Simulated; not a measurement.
# ZnO3: one candidate structure, part 2 of 2

Aim: relax ZnO3 from this start, AlF3 type (R-3c, No. 167), and see where it ends.

DFT PBE, scalar-relativistic, plane waves, PAW.

## (4) The relaxation (candidate A)

The input, input.yaml:

```yaml
crystal:
  lattice:
    - [2.4507367845, 1.4149335423, 4.2694354933]
    - [-2.4507367845, 1.4149335423, 4.2694354933]
    - [0.0, -2.8298670845, 4.2694354933]
  atoms:
    - { symbol: Zn, position: [0.0, 0.0, 0.0], spin: 0.25 }
    - { symbol: Zn, position: [0.5, 0.5, 0.5], spin: 0.25 }
    - { symbol: O, position: [0.5590727148, 0.9409272852, 0.25], spin: 1.27 }
    - { symbol: O, position: [0.25, 0.5590727148, 0.9409272852], spin: 1.27 }
    - { symbol: O, position: [0.9409272852, 0.25, 0.5590727148], spin: 1.27 }
    - { symbol: O, position: [0.4409272852, 0.0590727148, 0.75], spin: 1.27 }
    - { symbol: O, position: [0.75, 0.4409272852, 0.0590727148], spin: 1.27 }
    - { symbol: O, position: [0.0590727148, 0.75, 0.4409272852], spin: 1.27 }
basis:
  ecutwfc: 420
kpoints:
  mp_grid: { grid: [12, 12, 12] }
hamiltonian:
  xc: pbe
scf:
  occupations: { method: gaussian, width: 0.1 }
output:
  forces: true
  stress: true
  eigenvalues: true
  populations: true
magnetization:
  spin_polarized: true
relax:
  adjacent_minimum: "off"
  f_tol: 0.01
  max_steps: 80
  cell: { stress_tol: 0.05 }
```

Started as:

```
$ dft run input.yaml --threads 1 --pin off --max-ram 2560MiB --backend cpu --events-out ev --progress --plain --runs-dir out
```

The program printed:

```text
Warning: RAYON_NUM_THREADS=1 ignored (pool sized by the plan → 1); use --threads N
Engine: dft, aarch64-unknown-linux-gnu
Pseudopotentials: kind: paw
Pseudopotential: Zn, paw, valence charge 12, recommended cutoff 420 eV (normal), Zn.paw
Pseudopotential: O, paw, valence charge 6, recommended cutoff 420 eV (normal), O.paw
Functional definition: PBE
  parameter kappa = 0.804
  parameter beta = 0.06672455060314922
  exchange = pbe_x(kappa = kappa, mu = beta*pi^2/3)
  correlation = pbe_c(beta = beta)
Crystal: 8 atoms, lattice volume = 88.829 Å³
Basis set: ecut = 420 eV, 1743 PW (Γ), exchange–correlation on 72×72×72 points (8 copies of the dense FFT grid, shifted against one another)
Bands: 43, of which v1, the nominal top of the filled ones, is band 30 counted from 1 (29 counted from 0)
Symmetry: 12 space group operations
Space group: R-3c (ITA 167), of the structure as read, at distance tolerance 4.5e-5 Å
Magnetic group: BNS 167.103 (UNI 1333), of the structure as read, at distance tolerance 4.5e-5 Å
k-points: 189 of 1728
Non-local potential: Zn, projectors of the file, l = 0: 2, l = 1: 2, l = 2: 3, l = 3: 1
Non-local potential: O, projectors of the file, l = 0: 2, l = 1: 2, l = 2: 1
PAW form: soft (Blöchl's): semilocal exchange-correlation on the pseudo side does not see the compensation charge
PAW one-centre angular grid: Zn, 590 points (default); XC on 64 Gauss nodes
PAW one-centre angular grid: O, 110 points (default); XC on 64 Gauss nodes
Initial density: superposition of atomic densities (chi_scale 0.1, normalization cell, long waves kept (reshape's long-wave potential 0.03 eV rms))
Starting moments: Σ|m| = 8.12 μB on 8 of 8 sites
Initial wavefunctions: pseudopotential atomic-orbital guess
Functional: x = pbe(κ = 0.804, μ = 0.2195149727645171), c = pbe(β = 0.06672455060314922)
SCF iter   1: F=—  HF=-10026.756920 eV  |F-HF|=—  |Δ(HF+E_count)|=         —  Δρ=7.56e-2 (↑4.47e-2 ↓7.56e-2)  dr2=7.85e0  dr2_m=6.20e-1  M=8.000 μB ∫|m|=8.091 μB  β_m=0.30  ethr=3.10e-3  ⟨swp⟩=6.3  Hψ=67889  notcnv=0  defer=152
preconditioner: auto → Kerker (q_TF=auto, 2.556 Å⁻¹)  [metal: Δε(μ)=0.003 eV  Ē_g=16.137 eV  σ=0.100 eV  W_gap=0.02  n_scr=20 (ndim 8)  ℏωp=30.5 eV  f_vac=0.002  D(μ)=3.73/eV (n_scr^D=26)]
spin=Collinear: Kerker preconditioning applied to the charge; magnetization (m = ρ↑ − ρ↓) channel mixes plain (no charge-response kernel on spin).
SCF iter   2: F=—  HF=-10025.003173 eV  |F-HF|=—  |Δ(HF+E_count)|=    1.75e0  Δρ=3.91e-2 (↑2.66e-2 ↓3.91e-2)  dr2=2.36e0  dr2_m=2.87e-1  M=8.000 μB ∫|m|=8.113 μB  β_m=0.30  ethr=3.10e-3  ⟨swp⟩=2.0  Hψ=31301  notcnv=0  defer=1968
SCF iter   3: F=—  HF=-10024.394978 eV  |F-HF|=—  |Δ(HF+E_count)|=   6.08e-1  Δρ=1.68e-2 (↑1.60e-2 ↓1.68e-2)  dr2=1.87e-1  dr2_m=1.71e-1  M=8.000 μB ∫|m|=8.132 μB  β_m=1.00  ethr=3.10e-3  ⟨swp⟩=2.0  Hψ=25231  notcnv=0  defer=1968
SCF iter   4: F=—  HF=-10024.526128 eV  |F-HF|=—  |Δ(HF+E_count)|=   1.31e-1  Δρ=9.11e-3 (↑6.21e-3 ↓9.11e-3)  dr2=1.68e-1  dr2_m=7.04e-3  M=8.000 μB ∫|m|=8.190 μB  β_m=0.30  ethr=3.12e-4  ⟨swp⟩=2.4  Hψ=34521  notcnv=0  defer=1991
SCF iter   5: F=—  HF=-10024.501426 eV  |F-HF|=—  |Δ(HF+E_count)|=   2.47e-2  Δρ=1.88e-2 (↑4.98e-3 ↓1.88e-2)  dr2=2.73e-1  dr2_m=4.99e-2  M=8.000 μB ∫|m|=8.197 μB  β_m=0.30  ethr=2.80e-4  ⟨swp⟩=2.0  Hψ=26259  notcnv=0  defer=1991
SCF iter   6: F=—  HF=-10024.441313 eV  |F-HF|=—  |Δ(HF+E_count)|=   6.01e-2  Δρ=4.18e-3 (↑1.53e-3 ↓4.18e-3)  dr2=9.17e-3  dr2_m=4.23e-3  M=8.000 μB ∫|m|=8.203 μB  β_m=1.00  ethr=2.80e-4  ⟨swp⟩=2.6  Hψ=27195  notcnv=0  defer=1991
SCF iter   7: F=—  HF=-10024.468092 eV  |F-HF|=—  |Δ(HF+E_count)|=   2.68e-2  Δρ=7.59e-3 (↑1.41e-3 ↓7.59e-3)  dr2=5.50e-2  dr2_m=9.03e-3  M=8.000 μB ∫|m|=8.214 μB  β_m=0.30  ethr=1.53e-5  ⟨swp⟩=2.2  Hψ=28750  notcnv=0  defer=1991
SCF iter   8: F=—  HF=-10024.441588 eV  |F-HF|=—  |Δ(HF+E_count)|=   2.65e-2  Δρ=1.70e-3 (↑6.64e-4 ↓1.70e-3)  dr2=1.32e-3  dr2_m=6.44e-4  M=8.000 μB ∫|m|=8.216 μB  β_m=0.30  ethr=1.53e-5  ⟨swp⟩=2.0  Hψ=30768  notcnv=0  defer=1991
SCF iter   9: F=—  HF=-10024.445771 eV  |F-HF|=—  |Δ(HF+E_count)|=   4.18e-3  Δρ=1.29e-3 (↑5.36e-4 ↓1.29e-3)  dr2=8.50e-4  dr2_m=3.37e-4  M=8.000 μB ∫|m|=8.217 μB  β_m=0.30  ethr=2.20e-6  ⟨swp⟩=2.4  Hψ=19586  notcnv=0  defer=1991
Mixer restart at iter 9: flushing history
spin-set hold released at iteration 9 (site moments contracting): the magnetisation degrees of freedom join the quasi-Newton model from the next iteration; the mixer history was flushed
SCF iter  10: F=—  HF=-10024.447564 eV  |F-HF|=—  |Δ(HF+E_count)|=   1.79e-3  Δρ=1.18e-3 (↑4.97e-4 ↓1.18e-3)  dr2=9.31e-4  dr2_m=2.43e-4  M=8.000 μB ∫|m|=8.219 μB  β_m=0.65  ethr=1.42e-6  ⟨swp⟩=1.4  Hψ=16441  notcnv=0  defer=1991
SCF iter  11: F=—  HF=-10024.449448 eV  |F-HF|=—  |Δ(HF+E_count)|=   1.88e-3  Δρ=9.45e-4 (↑2.18e-4 ↓9.45e-4)  dr2=5.25e-4  dr2_m=1.38e-4  M=8.000 μB ∫|m|=8.223 μB  β_m=0.49  ethr=1.42e-6  ⟨swp⟩=2.0  Hψ=23354  notcnv=0  defer=1991
SCF iter  12: F=—  HF=-10024.449173 eV  |F-HF|=—  |Δ(HF+E_count)|=   2.74e-4  Δρ=1.61e-4 (↑1.34e-4 ↓1.61e-4)  dr2=2.61e-5  dr2_m=1.14e-5  M=8.000 μB ∫|m|=8.223 μB  β_m=0.75  ethr=8.75e-7  ⟨swp⟩=2.0  Hψ=22807  notcnv=0  defer=1991
SCF iter  13: F=—  HF=-10024.449200 eV  |F-HF|=—  |Δ(HF+E_count)|=   2.70e-5  Δρ=1.49e-4 (↑2.93e-5 ↓1.49e-4)  dr2=1.27e-5  dr2_m=3.71e-6  M=8.000 μB ∫|m|=8.223 μB  β_m=0.87  ethr=4.35e-8  ⟨swp⟩=2.1  Hψ=23832  notcnv=0  defer=1991
SCF iter  14: F=—  HF=-10024.449201 eV  |F-HF|=—  |Δ(HF+E_count)|=   3.33e-7  Δρ=2.35e-5 (↑1.56e-5 ↓2.35e-5)  dr2=9.76e-7  dr2_m=2.97e-8  M=8.000 μB ∫|m|=8.223 μB  β_m=0.88  ethr=2.12e-8  ⟨swp⟩=2.8  Hψ=23370  notcnv=0  defer=1991
SCF iter  15: F=—  HF=-10024.449201 eV  |F-HF|=—  |Δ(HF+E_count)|=   1.51e-7  Δρ=1.39e-5 (↑4.68e-6 ↓1.39e-5)  dr2=2.50e-7  dr2_m=2.74e-8  M=8.000 μB ∫|m|=8.223 μB  β_m=0.94  ethr=1.63e-9  ⟨swp⟩=2.0  Hψ=22863  notcnv=0  defer=1991
SCF iter  16: F=-10024.449201 eV  HF=-10024.449201 eV  |F-HF|=4.44e-10  |Δ(HF+E_count)|=   7.62e-8  Δρ=2.26e-6 (↑1.45e-6 ↓2.26e-6)  dr2=1.50e-8  dr2_m=3.46e-10  M=8.000 μB ∫|m|=8.223 μB  ethr=1.67e-10  ⟨swp⟩=9.9  Hψ=67314  notcnv=0
SCF 1 converged in 16 iterations: F = -10024.449201 eV  dr2 = 1.50e-8
relax step   1: F+E_penalty+E_count = -10024.44920087 eV  Δ(F+E_penalty+E_count) = +0.000e0 eV  max|allowed force component| = 5.851e-3 eV/Å  Δτ_max = 0.0000 Å  P = +0.382 GPa  Ω = 88.829 Å³  (16 SCF iters, dr2 threshold 1.00e-7 eV, accepted)
[... 13 lines left out ...]
relax step   2: F+E_penalty+E_count = -10024.44790136 eV  Δ(F+E_penalty+E_count) = +1.300e-3 eV  max|allowed force component| = 2.686e-3 eV/Å  Δτ_max = 0.0024 Å  P = +0.135 GPa  Ω = 89.113 Å³  energy of the carried Pulay correction = -1.695e-3 eV  (5 SCF iters, dr2 threshold 3.68e-7 eV, accepted)
[... 10 lines left out ...]
relax step   3: F+E_penalty+E_count = -10024.44709940 eV  Δ(F+E_penalty+E_count) = +8.020e-4 eV  max|allowed force component| = 5.399e-4 eV/Å  Δτ_max = 0.0011 Å  P = +0.006 GPa  Ω = 89.256 Å³  energy of the carried Pulay correction = -2.549e-3 eV  (5 SCF iters, dr2 threshold 4.70e-8 eV, accepted)
[... 12 lines left out ...]
relax step   4: F+E_penalty+E_count = -10024.44960855 eV  Δ(F+E_penalty+E_count) = -2.509e-3 eV  max|allowed force component| = 5.817e-4 eV/Å  Δτ_max = 0.0000 Å  P = +0.053 GPa  Ω = 89.256 Å³  stress off target by 5.41e-2 GPa  SCF on the basis re-selected at this cell (its energy is not comparable with the rows above)  (7 SCF iters)
[... 11 lines left out ...]
relax step   5: F+E_penalty+E_count = -10024.44924276 eV  Δ(F+E_penalty+E_count) = +3.658e-4 eV  max|allowed force component| = 2.138e-4 eV/Å  Δτ_max = 0.0005 Å  P = +0.003 GPa  Ω = 89.319 Å³  energy of the carried Pulay correction = -3.762e-4 eV  (5 SCF iters, dr2 threshold 7.33e-9 eV, accepted)
[... 11 lines left out ...]
relax step   6: F+E_penalty+E_count = -10024.44961789 eV  Δ(F+E_penalty+E_count) = -3.751e-4 eV  max|allowed force component| = 2.141e-4 eV/Å  Δτ_max = 0.0000 Å  P = +0.006 GPa  Ω = 89.319 Å³  stress off target by 6.73e-3 GPa  SCF on the basis re-selected at this cell (its energy is not comparable with the rows above)  (6 SCF iters)
basis re-selected at this cell: Δ(F+E_penalty+E_count) = -3.751e-4 eV, ΔP = +0.003 GPa vs the last step (what re-selecting the basis moved, of the pressure what is left beyond the Pulay correction that the steps carried, after the strain that the cell walked since its last selection, with what the two solves' SCF thresholds leave and, on support functions, any second-order correction that the steps lacked; it is no measure of the basis error at this ecutwfc). This SCF's stress stands 6.73e-3 GPa from its target on what of the cell is left free (relax.cell.stress_tol is 5.00e-2 GPa) and its largest allowed force component is 2.14e-4 eV/Å (relax.f_tol is 1.00e-2 eV/Å): within both
SCF converged after 6 iterations
Magnetization: 8.0000 μB (34.0000 up, 26.0000 down)
Absolute magnetization: 8.2464 μB (∫|ρ↑−ρ↓|, with the PAW one-centre terms)
Spin contamination: 0.0392 ħ² per cell (⟨S²⟩ above its minimum at these occupations)
Per-site moments (μB) at R_I (Å): [(0.22883500531202952, 0.8274880704851915), (0.22883500531202927, 0.8274880704851916), (1.156944215381541, 0.8274880704851918), (1.1569442153815395, 0.8274880704851916), (1.1569442153815401, 0.8274880704851918), (1.1569442153815408, 0.8274880704851915), (1.1569442153815395, 0.827488070485192), (1.1569442153815401, 0.8274880704851916)]
Free energy (F): -10024.449618 eV
Harris-Foulkes:  -10024.449618 eV  (|F-HF|=0.00e0)
Internal energy: -10024.433082 eV  (E = F + TS)
E sigma→0 (E₀):  -10024.441350 eV
Entropy (-TS):   -0.016536 eV (-2.067 meV/atom)
Fermi energy:    4.200965 eV
--- Per-component energies (eV) ---
  E_band       = -121.367870
  E_kinetic    = 1275.555448
  E_local      = -5454.479190  (includes V_loc(G=0)·N_el)
  E_nonlocal   = 1519.769854
  E_hartree    = 2091.437205
  E_xc         = -704.216565
  E_vxc        = -651.664516  (∫ρ·V_xc dr)
  E_paw        = -4594.237056  (= ΣΔE_a)
  E_vpaw       = -993.436959  (= ΣTr[D̂ρ^β])
  E_aug_tail   = 0.013110  (compensation charges beyond the density's cutoff)
  E_ewald      = -4158.275887
  E_smearing   = -0.016536  (= −TS)
  E_closure    = -0.000000  (closes the sum)
  Σ components = -10024.449618   (vs F -10024.449618, Δ=0.00e0)
--- Forces (eV/Å), atoms counted from 1 ---
  atom   1  Zn    -0.00000000    -0.00000000     0.00000000
  atom   2  Zn     0.00000000     0.00000000    -0.00000000
  atom   3  O      0.00021415    -0.00000000    -0.00000000
  atom   4  O     -0.00010707     0.00018546    -0.00000000
  atom   5  O     -0.00010707    -0.00018546     0.00000000
  atom   6  O     -0.00021415     0.00000000     0.00000000
  atom   7  O      0.00010707    -0.00018546     0.00000000
  atom   8  O      0.00010707     0.00018546    -0.00000000
  max |Σ_I F_I| component: 1.04e-17 eV/Å
--- Stress (GPa, compression-positive) ---
        0.006731      -0.000000      -0.000000
       -0.000000       0.006731      -0.000000
        0.000000      -0.000000       0.004525
  P = ⅓ Tr σ = 0.0060 GPa (0.060 kbar)
--- Band table (eV; the first three rows and the last of 378) ---
  k-point 0 ↑: bands = ["-14.9183", "-13.3216", "-13.3216", "-13.1976", "-13.1533", "-13.1533", "-2.3321", "-2.3321", "-2.2690", "-1.8742", "-1.8742", "-1.0423", "-1.0388", "-0.9959", "-0.9959", "-0.9084", "-0.9084", "-0.4966", "-0.4966", "0.2352", "0.7858", "0.9617", "0.9708", "1.2201", "1.2201", "2.6767", "2.6767", "3.0280", "3.0280", "3.1752", "3.1752", "3.2683", "3.7527", "3.7527", "10.0215", "14.3217", "14.4424", "17.2331", "17.4042", "17.4042", "18.5312", "18.6842", "18.6842"]
[... 3 lines left out ...]
--- Relaxed structure (4 steps of the walk, 4 accepted, 2 SCFs on fresh bases) ---
  F+E_penalty+E_count = -10024.44961789 eV   max|allowed force component| = 2.141e-4 eV/Å   (the final SCF, on the basis selected at the relaxed cell)
  cell:  # Å, volume = 89.3194 Å³
    - [2.455022701793382, 1.4174080177637516, 4.2780333262361525]
    - [-2.455022701793382, 1.4174080177637516, 4.2780333262361525]
    - [-9.770339373579115e-34, -2.8348160354774024, 4.278033326252753]
  atoms:
    - { symbol: Zn, position: [-1.2770943417841874e-20, -1.2770943417841874e-20, 2.554188683556152e-20] }
    - { symbol: Zn, position: [0.49999999999999994, 0.49999999999999994, 0.5000000000000001] }
    - { symbol: O, position: [0.5598962150215788, 0.9401037849784212, 0.25] }
    - { symbol: O, position: [0.24999999999999994, 0.5598962150215787, 0.9401037849784213] }
    - { symbol: O, position: [0.9401037849784212, 0.25, 0.5598962150215787] }
    - { symbol: O, position: [0.4401037849784211, 0.059896215021578714, 0.7499999999999999] }
    - { symbol: O, position: [0.75, 0.44010378497842123, 0.059896215021578714] }
    - { symbol: O, position: [0.059896215021578825, 0.75, 0.44010378497842134] }
--- Löwdin populations: 8 sites ---
  site symbol       q [e]    m [muB]
     0     Zn     10.3425     0.1433
     1     Zn     10.3425     0.1433
     2      O      6.5048     1.2967
     3      O      6.5048     1.2967
     4      O      6.5048     1.2967
     5      O      6.5048     1.2967
     6      O      6.5048     1.2967
     7      O      6.5048     1.2967
  spilling = 0.004767 (of n_electrons = 60.000000)
```

Run time: 9.7 min. Hardware: 1 thread of Arm Neoverse V2, shared host; peak memory 1.1 GiB.

Step by step:

```csv
step,E - E(step 1) (eV/cell),largest force component (eV/Å),pressure (GPa),volume (Å³)
1,0.0000,0.0059,0.38,88.83
2,0.0013,0.0027,0.13,89.11
3,0.0021,0.0005,0.01,89.26
4,-0.0004,0.0006,0.05,89.26
5,0.0000,0.0002,0.00,89.32
6,-0.0004,0.0002,0.01,89.32
```

Step 1 is the start. Steps 4, 6 each repeat the geometry before them on a plane-wave basis chosen anew, so the energy can jump there without any move.

Lengths and angles in the start's conventional setting:

|  | before | after | change |
| --- | --- | --- | --- |
| a (Å) | 4.901 | 4.910 | +0.2 % |
| b (Å) | 4.901 | 4.910 | +0.2 % |
| c (Å) | 12.808 | 12.834 | +0.2 % |
| volume (Å³/atom) | 11.10 | 11.16 | +0.6 % |
| shortest distance (Å) | 2.004 | 2.006 | +0.1 % |
| space group (0.01 Å) | R-3c | R-3c | same |

Forces and stress were held to the start's 12 operations: a distortion of lower symmetry was not tested.

Site by site:

| atom | moment in the atom's sphere (μB) | Löwdin electrons |
| --- | --- | --- |
| Zn1 | 0.23 | 10.34 |
| Zn2 | 0.23 | 10.34 |
| O3 | 1.16 | 6.50 |
| O4 | 1.16 | 6.50 |
| O5 | 1.16 | 6.50 |
| O6 | 1.16 | 6.50 |
| O7 | 1.16 | 6.50 |
| O8 | 1.16 | 6.50 |

The Löwdin counts miss 0.29 of the 60 electrons, which the atomic orbitals do not span, so they are no charges.

## (5) Results

What follows sums up all 2 parts.

Formation energies count from the elements, computed with the same settings in runs not shown here.

Rows marked E are candidates relaxed earlier by the same steps.

```
candidate                               start  space group at the end  atoms  volume (Å³/atom)  energy above the lowest (meV/atom)  gap on the mesh (eV)  formation energy (eV/atom)  largest moment (μB)
        A           AlF3 type (R-3c, No. 167)                    R-3c      8             11.16                                 0.0                  0.00                      +0.429                 1.16
       E1  Cu3Au (L1_2) type (Pm-3m, No. 221)                   Pm-3m      4              9.76                               318.1                  0.00                      +0.747                 1.32
       E2        Cu3Pd type (P4/mmm, No. 123)                   Pm-3m      4              9.76                               318.1                  0.00                      +0.747                 1.32
```

**Reading.** The lowest is A, in R-3c; E1 follows 318 meV/atom higher. Other structures, not tried here, may lie lower. The lowest formation energy here, +0.43 eV/atom, is positive, so the elements lie lower than the structures tried; another structure of the compound can lie lower.
